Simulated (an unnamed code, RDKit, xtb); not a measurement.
# C4H7FO3: ranking a sample of isomers

Which of a sample of isomers of C4H7FO3 is the most stable in the gas at 298.15 K, and what are its properties? The sample is small against all isomers, and the most stable one of this formula need not be in it.

The funnel: GFN2-xTB relaxations, single points with a density functional, relaxations at r2SCAN-D4/def2-SVP, harmonic vibrations (at GFN2-xTB), and a last energy at a higher level. All values are calculated.

### 1 Drawing up candidates

Isomers were taken from a list of plausible structures; this is a sample, not all of them. That gives 14 candidates.

```
label                  SMILES     spin
 c004            OCC1(F)OCCO1  singlet
 c045      CO[C@](C)(F)C(=O)O  singlet
 c109       COC(=O)O[C@H](C)F  singlet
 c160       CC(=O)O[C@H](F)CO  singlet
 c287  CO[C@@H]1OC[C@@H](F)O1  singlet
 c295             COCC(=O)OCF  singlet
 c331       CO[C@H](F)OC(C)=O  singlet
 c344             COC(=O)COCF  singlet
 c461         FCO[C@@H]1COCO1  singlet
 c470       CO[C@H](CF)C(=O)O  singlet
 c570         COCO[C@H](F)C=O  singlet
 c691         C[C@H](F)OCOC=O  singlet
 c795         C[C@H](OC=O)OCF  singlet
 c799         CO[C@]1(F)COCO1  singlet
```

Candidates are built by distance geometry, with a force field where one applies, in up to four conformers (letters a to d).

Q: Predict the outcome of this search (final energies at CCSD(T)/def2-SVP + MP2/def2-TZVPP - MP2/def2-SVP).

| quantity | value |
| --- | --- |
| lowest structure found | COC(=O)O[C@H](C)F, singlet |
| next finalist | CO[C@](C)(F)C(=O)O, singlet, 5.9 kcal/mol higher in G |
| share at equilibrium, among the finalists | 100.0 % |

The lowest structure found is `COC(=O)O[C@H](C)F`. The margin of 5.9 kcal/mol over the next finalist is beyond the usual error of the last level; it says nothing of structures that weren't ranked. GFN2-xTB, r2SCAN-D4/def2-SVP, r2SCAN-D4/def2-SVP, relaxed, HF/def2-SVP and MP2/def2-SVP already put its bonding pattern lowest among the structures in one piece; HF/STO-3G favours the singlet CO[C@]1(F)COCO1 (c799b, not a finalist). 18 minima inside the window were never screened. Lowest found is not proven lowest: the search is finite, and each finalist counts with one conformer. Only 14 drawn patterns were tried, so whole families of isomers are missing, and the result ranks this sample alone. The lowest isomer need not be the one that is made and kept in a bottle, which depends on barriers.

One program was a development build of the unnamed code.
